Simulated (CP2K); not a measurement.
# GeH4S3 (SMILES [SH][GeH]([SH])[SH]) at PM3, part 2 of 2

CP2K 2026.2. Earlier steps stand in the parts before.

## 3. The distorted shape

File molecule.xyz:

```xyz
8

S     -0.775483     1.897166    -1.274506
Ge     0.040400     0.316368     0.063633
S      2.063714    -0.299164    -0.579741
S     -1.388138    -1.371172     0.156665
H     -2.030994     1.511378    -1.100536
H      0.205816     0.933136     1.464106
H      2.423578    -0.732256     0.591670
H     -0.542660    -2.260137     0.685218
```

File run.py:

```python
import numpy as np
from ase.io import read
from ase.calculators.cp2k import CP2K

atoms = read("molecule.xyz")
atoms.set_cell([16.5, 16.2, 14.7])
atoms.center()
cp2k_input = """
&FORCE_EVAL
    METHOD QS
    &DFT
        CHARGE 0
        MULTIPLICITY 1
        ! Quickstep
        &QS
            METHOD PM3
            EPS_DEFAULT 1.0E-10
            &SE
                &COULOMB
                    CUTOFF [angstrom] 50
                    RC_RANGE [angstrom] 0
                &END COULOMB
                &EXCHANGE
                    CUTOFF [angstrom] 50
                    RC_RANGE [angstrom] 0
                &END EXCHANGE
            &END SE
        &END QS
        ! cluster boundary conditions
        &POISSON
            PERIODIC NONE
            POISSON_SOLVER ANALYTIC
        &END POISSON
        &SCF
            SCF_GUESS ATOMIC
            EPS_SCF 1.0E-07
            MAX_SCF 40
            &OT ON
                MINIMIZER DIIS
                PRECONDITIONER FULL_SINGLE_INVERSE
            &END OT
            &OUTER_SCF
                EPS_SCF 1.0E-07
                MAX_SCF 5
            &END OUTER_SCF
        &END SCF
        ! extra output
        &PRINT
            &MOMENTS
                PERIODIC F
                REFERENCE COM
                MAX_MOMENT 1
            &END MOMENTS
            &MO_CUBES
                NLUMO 5
                NHOMO -1
                WRITE_CUBE F
            &END MO_CUBES
            &HIRSHFELD OFF
            &END HIRSHFELD
        &END PRINT
    &END DFT
    &SUBSYS
    &END SUBSYS
&END FORCE_EVAL
"""
calc = CP2K(command="cp2k.psmp -s", label="calc", inp=cp2k_input, basis_set=None, basis_set_file=None, potential_file=None, pseudo_potential=None, xc=None, cutoff=None, max_scf=None, charge=None, uks=False,
            force_eval_method=None, print_level="LOW", poisson_solver=None, stress_tensor=False)
atoms.calc = calc
print("E / eV:", round(atoms.get_potential_energy(), 6))
forces = atoms.get_forces()
print(np.array2string(forces, precision=5, suppress_small=True))
print("largest force / (eV/A): %.4f" % np.linalg.norm(forces, axis=1).max())
```

Run with:

```bash
$ OMP_NUM_THREADS=1 python run.py
```

Output:

```text
E / eV: -708.456207
[[-0.40591  0.30184 -0.30455]
 [ 0.20092  0.56671  0.83392]
 [ 0.65317 -0.21266 -0.29661]
 [-0.3497  -0.75834  0.14993]
 [ 0.02819  0.16363 -0.16292]
 [-0.06104 -0.15183 -0.18221]
 [ 0.19704  0.00768  0.0504 ]
 [-0.26268  0.08296 -0.08796]]
largest force / (eV/A): 1.0281
```

calc.out:

```text
CP2K| version string:                                       CP2K version 2026.2
 CP2K| Input file name                                                  calc.inp

 GLOBAL| Basis set file name                                           BASIS_SET
 GLOBAL| Potential file name                                           POTENTIAL
 GLOBAL| Coordinate file name                                      __STD_INPUT__
 GLOBAL| Method name                                                        CP2K
 GLOBAL| Project name                                                       calc
 GLOBAL| Run type                                                   ENERGY_FORCE
 GLOBAL| FFT library                                                       FFTW3
 GLOBAL| Diagonalization library                                       ScaLAPACK
 GLOBAL| Global print level                                                  LOW
 GLOBAL| Total number of message passing processes                             1
 GLOBAL| Number of threads for this process                                    1
 GLOBAL| CPU model name                          AMD EPYC 7R43 64-Core Processor

 GENERATE|  Preliminary Number of Bonds generated:                             0
 GENERATE|  Achieved consistency in connectivity generation.

 *** WARNING in qs_kind_types.F:2264 :: Information provided in the input ***
 *** file regarding BASIS for KIND <S> will be ignored!                   ***

 *** WARNING in qs_kind_types.F:2264 :: Information provided in the input ***
 *** file regarding BASIS for KIND <Ge> will be ignored!                  ***

 *** WARNING in qs_kind_types.F:2264 :: Information provided in the input ***
 *** file regarding BASIS for KIND <H> will be ignored!                   ***

                                   2008 - 2015

 SEMIEMPIRICAL|                             Coulomb Integral cutoff/taper values
 SEMIEMPIRICAL| Cutoff [a.u.]                                             94.486
 SEMIEMPIRICAL| Taper  [a.u.]                                             94.486
 SEMIEMPIRICAL| Range  [a.u.]                                              0.000

 SEMIEMPIRICAL|                            Exchange Integral cutoff/taper values
 SEMIEMPIRICAL| Cutoff [a.u.]                                             94.486
 SEMIEMPIRICAL| Taper  [a.u.]                                             94.486
 SEMIEMPIRICAL| Range  [a.u.]                                              0.000

 TOTAL NUMBERS AND MAXIMUM NUMBERS

  Total number of            - Atomic kinds:                                   3
                             - Atoms:                                          8
                             - Shell sets:                                    12
                             - Shells:                                        12
                             - Primitive Cartesian functions:                 72
                             - Cartesian basis functions:                     20
                             - Spherical basis functions:                     20

  Maximum angular momentum of the orbital basis functions:                     1

 SCF PARAMETERS         Density guess:                                    ATOMIC
                        --------------------------------------------------------
                        max_scf:                                              40
                        max_scf_history:                                       0
                        max_diis:                                              4
                        --------------------------------------------------------
                        eps_scf:                                        1.00E-07
                        eps_scf_history:                                0.00E+00
                        eps_diis:                                       0.00E+00
                        eps_eigval:                                     1.00E-05
                        --------------------------------------------------------
                        level_shift [a.u.]:                             0.000000
                        --------------------------------------------------------
                        Outer loop SCF in use
                        No variables optimised in outer loop
                        eps_scf                                         1.00E-07
                        max_scf                                                5
                        No outer loop optimization
                        step_size                                       5.00E-01

 Extrapolation method: initial_guess

 Number of electrons:                                                         26
 Number of occupied orbitals:                                                 13
 Number of molecular orbitals:                                                13

 Number of orbital functions:                                                 20
 Number of independent orbital functions:                                     20

 SCF WAVEFUNCTION OPTIMIZATION

  ----------------------------------- OT ---------------------------------------
  Minimizer      : DIIS                : direct inversion
                                         in the iterative subspace
                                         using   7 DIIS vectors
                                         safer DIIS on
  Preconditioner : FULL_SINGLE_INVERSE : inversion of
                                         H + eS - 2*(Sc)(c^T*H*c+const)(Sc)^T
  Precond_solver : DEFAULT
  stepsize       :    0.08000000                  energy_gap     :    0.08000000
  eps_taylor     :   0.10000E-15                  max_taylor     :             4
  ----------------------------------- OT ---------------------------------------

  Step     Update method      Time    Convergence         Total energy    Change
  ------------------------------------------------------------------------------
     1 OT DIIS     0.80E-01    0.0     0.32783441       -22.8349109372 -2.28E+01
     2 OT DIIS     0.80E-01    0.0     0.12157320       -24.2395839859 -1.40E+00
     3 OT DIIS     0.80E-01    0.0     0.09819170       -24.5023079322 -2.63E-01
     4 OT DIIS     0.80E-01    0.0     0.09065248       -24.7266484111 -2.24E-01
     5 OT DIIS     0.80E-01    0.0     0.08401494       -25.0066385543 -2.80E-01
     6 OT DIIS     0.80E-01    0.0     0.07897790       -25.2539954804 -2.47E-01
     7 OT DIIS     0.80E-01    0.0     0.07229955       -25.4914380226 -2.37E-01
     8 OT DIIS     0.80E-01    0.0     0.05677381       -25.6625004709 -1.71E-01
     9 OT DIIS     0.80E-01    0.0     0.07100932       -25.6535660930  8.93E-03
    10 OT DIIS     0.80E-01    0.0     0.07144442       -25.7057843491 -5.22E-02
    11 OT SD       0.80E-01    0.0     0.06081370       -25.7137686265 -7.98E-03
    12 OT DIIS     0.80E-01    0.0     0.04799613       -25.7796057741 -6.58E-02
    13 OT DIIS     0.80E-01    0.0     0.03178094       -25.8824740885 -1.03E-01
    14 OT DIIS     0.80E-01    0.0     0.03757259       -25.9012642393 -1.88E-02
    15 OT DIIS     0.80E-01    0.0     0.02220607       -25.9321931123 -3.09E-02
    16 OT DIIS     0.80E-01    0.0     0.02978209       -25.9294207083  2.77E-03
[... 16 lines of this table left out ...]
    33 OT DIIS     0.80E-01    0.0     0.00109979       -26.0329965314 -1.80E-04
    34 OT DIIS     0.80E-01    0.0     0.00100154       -26.0331969084 -2.00E-04
    35 OT DIIS     0.80E-01    0.0     0.00092622       -26.0333773680 -1.80E-04
    36 OT DIIS     0.80E-01    0.0     0.00086789       -26.0335199259 -1.43E-04
    37 OT DIIS     0.80E-01    0.0     0.00080484       -26.0336936831 -1.74E-04
    38 OT DIIS     0.80E-01    0.0     0.00077471       -26.0337874535 -9.38E-05
    39 OT DIIS     0.80E-01    0.0     0.00072571       -26.0339347243 -1.47E-04
    40 OT DIIS     0.80E-01    0.0     0.00070039       -26.0340243116 -8.96E-05

  Leaving inner SCF loop after reaching    40 steps.

  Core-core repulsion energy [eV]:                           1184.77101145220831
  Core Hamiltonian energy [eV]:                             -1069.76136457154962
  Two-electron integral energy [eV]:                        -1646.86295150868068
  Electronic energy [eV]:                                   -1893.19284032589007

  Total energy [eV]:                                         -708.42182887368176

  Atomic reference energy [eV]:                               708.22674452230797
  Heat of formation [kcal/mol]:                                -4.49875237254485

  outer SCF iter =    1 RMS gradient =   0.70E-03 energy =        -26.0340243116

  ----------------------------------- OT ---------------------------------------
  Minimizer      : DIIS                : direct inversion
                                         in the iterative subspace
                                         using   7 DIIS vectors
                                         safer DIIS on
  Preconditioner : FULL_SINGLE_INVERSE : inversion of
                                         H + eS - 2*(Sc)(c^T*H*c+const)(Sc)^T
  Precond_solver : DEFAULT
  stepsize       :    0.08000000                  energy_gap     :    0.08000000
  eps_taylor     :   0.10000E-15                  max_taylor     :             4
  ----------------------------------- OT ---------------------------------------

  Step     Update method      Time    Convergence         Total energy    Change
  ------------------------------------------------------------------------------
     1 OT DIIS     0.80E-01    0.0     0.00477298       -26.0341284498 -1.04E-04
     2 OT DIIS     0.80E-01    0.0     0.00356265       -26.0345376175 -4.09E-04
     3 OT DIIS     0.80E-01    0.0     0.00184993       -26.0350405165 -5.03E-04
     4 OT DIIS     0.80E-01    0.0     0.00080218       -26.0352252471 -1.85E-04
     5 OT DIIS     0.80E-01    0.0     0.00050061       -26.0352604418 -3.52E-05
     6 OT DIIS     0.80E-01    0.0     0.00025975       -26.0352800560 -1.96E-05
     7 OT DIIS     0.80E-01    0.0     0.00015620       -26.0352848137 -4.76E-06
     8 OT DIIS     0.80E-01    0.0     0.00008578       -26.0352868766 -2.06E-06
     9 OT DIIS     0.80E-01    0.0     0.00005782       -26.0352873308 -4.54E-07
    10 OT DIIS     0.80E-01    0.0     0.00002728       -26.0352876143 -2.83E-07
    11 OT DIIS     0.80E-01    0.0     0.00002013       -26.0352876525 -3.82E-08
    12 OT DIIS     0.80E-01    0.0     0.00001262       -26.0352876788 -2.62E-08
    13 OT DIIS     0.80E-01    0.0     0.00000549       -26.0352876921 -1.33E-08
    14 OT DIIS     0.80E-01    0.0     0.00000438       -26.0352876933 -1.14E-09
    15 OT DIIS     0.80E-01    0.0     0.00000261       -26.0352876946 -1.30E-09
    16 OT DIIS     0.80E-01    0.0     0.00000190       -26.0352876949 -3.36E-10
    17 OT DIIS     0.80E-01    0.0     0.00000150       -26.0352876950 -1.45E-10
    18 OT DIIS     0.80E-01    0.0     0.00000085       -26.0352876952 -1.71E-10
    19 OT DIIS     0.80E-01    0.0     0.00000066       -26.0352876952 -3.46E-11
    20 OT DIIS     0.80E-01    0.0     0.00000051       -26.0352876953 -2.17E-11
    21 OT DIIS     0.80E-01    0.0     0.00000027       -26.0352876953 -2.29E-11
    22 OT DIIS     0.80E-01    0.0     0.00000018       -26.0352876953 -5.23E-12
    23 OT DIIS     0.80E-01    0.0     0.00000013       -26.0352876953 -1.95E-12
    24 OT DIIS     0.80E-01    0.0     0.00000009       -26.0352876953 -1.18E-12

  *** SCF run converged in    24 steps ***

  Core-core repulsion energy [eV]:                           1184.77101145220831
  Core Hamiltonian energy [eV]:                             -1069.28706547956790
  Two-electron integral energy [eV]:                        -1647.88030653047622
  Electronic energy [eV]:                                   -1893.22721874480612

  Total energy [eV]:                                         -708.45620729259770

  Atomic reference energy [eV]:                               708.22674452230797
  Heat of formation [kcal/mol]:                                -5.29153760915368

  outer SCF iter =    2 RMS gradient =   0.89E-07 energy =        -26.0352876953
  outer SCF loop converged in   2 iterations or   64 steps

 SE_DIPOLE| Dipole type                                             non-periodic
 SE_DIPOLE| Moment [a.u.]          -0.08820475       0.39370281      -1.00202564
 SE_DIPOLE| Moment [Debye]         -0.22419409       1.00069264      -2.54689489
 SE_DIPOLE| Derivative [a.u.]       0.00000000       0.00000000       0.00000000

 *** WARNING in qs_scf_post_se.F:140 :: Printing of MO cube files not ***
 *** implemented for Semi-Empirical method.                           ***

 ENERGY| Total FORCE_EVAL ( QS ) energy [hartree]            -26.035287695297161

 -------------------------------------------------------------------------------
 -                                                                             -
 -                                T I M I N G                                  -
 -                                                                             -
 -------------------------------------------------------------------------------
 SUBROUTINE                       CALLS  ASD         SELF TIME        TOTAL TIME
                                MAXIMUM       AVERAGE  MAXIMUM  AVERAGE  MAXIMUM
 CP2K                                 1  1.0    0.059    0.059    0.863    0.863
 qs_forces                            1  2.0    0.000    0.000    0.788    0.788
 qs_energies                          1  3.0    0.000    0.000    0.786    0.786
 scf_env_do_scf                       1  4.0    0.000    0.000    0.782    0.782
 scf_env_do_scf_inner_loop           64  5.0    0.004    0.004    0.767    0.767
 qs_scf_new_mos                      64  6.0    0.000    0.000    0.708    0.708
 qs_scf_loop_do_ot                   64  7.0    0.000    0.000    0.708    0.708
 ot_scf_mini                         64  8.0    0.001    0.001    0.678    0.678
 dbcsr_multiply_generic            1388 11.2    0.033    0.033    0.608    0.608
 ot_mini                             64  9.0    0.000    0.000    0.476    0.476
 qs_ot_get_derivative                64 10.0    0.000    0.000    0.403    0.403
 make_m2s                          2776 12.2    0.019    0.019    0.285    0.285
 qs_ot_get_derivative_diag           39 11.0    0.001    0.001    0.184    0.184
 make_images                       2776 13.2    0.047    0.047    0.168    0.168
 multiply_cannon                   1388 12.2    0.097    0.097    0.159    0.159
 -------------------------------------------------------------------------------

 -------------------------------------------------------------------------------
```

It took 2.7 s on 1 thread of AMD EPYC 7R43 (Zen 3), shared host; peak memory 0.18 GiB.

## 4. Outcome

What follows sums up all 2 parts.

At PM3:

| quantity | value |
| --- | --- |
| first shape: total energy | -26.03672 Eh |
| first shape: dipole moment | 2.77 D |
| first shape: heat of formation | -6.2 kcal/mol |
| distorted shape: total energy | -26.03529 Eh |
| distorted shape: dipole moment | 2.75 D |
| distorted shape: heat of formation | -5.3 kcal/mol |
| energy change with the atoms displaced | 0.039 eV |

With the atoms displaced the energy rises by 0.04 eV (0.9 kcal/mol). The first shape isn't relaxed at this level, so the change isn't measured from a minimum.
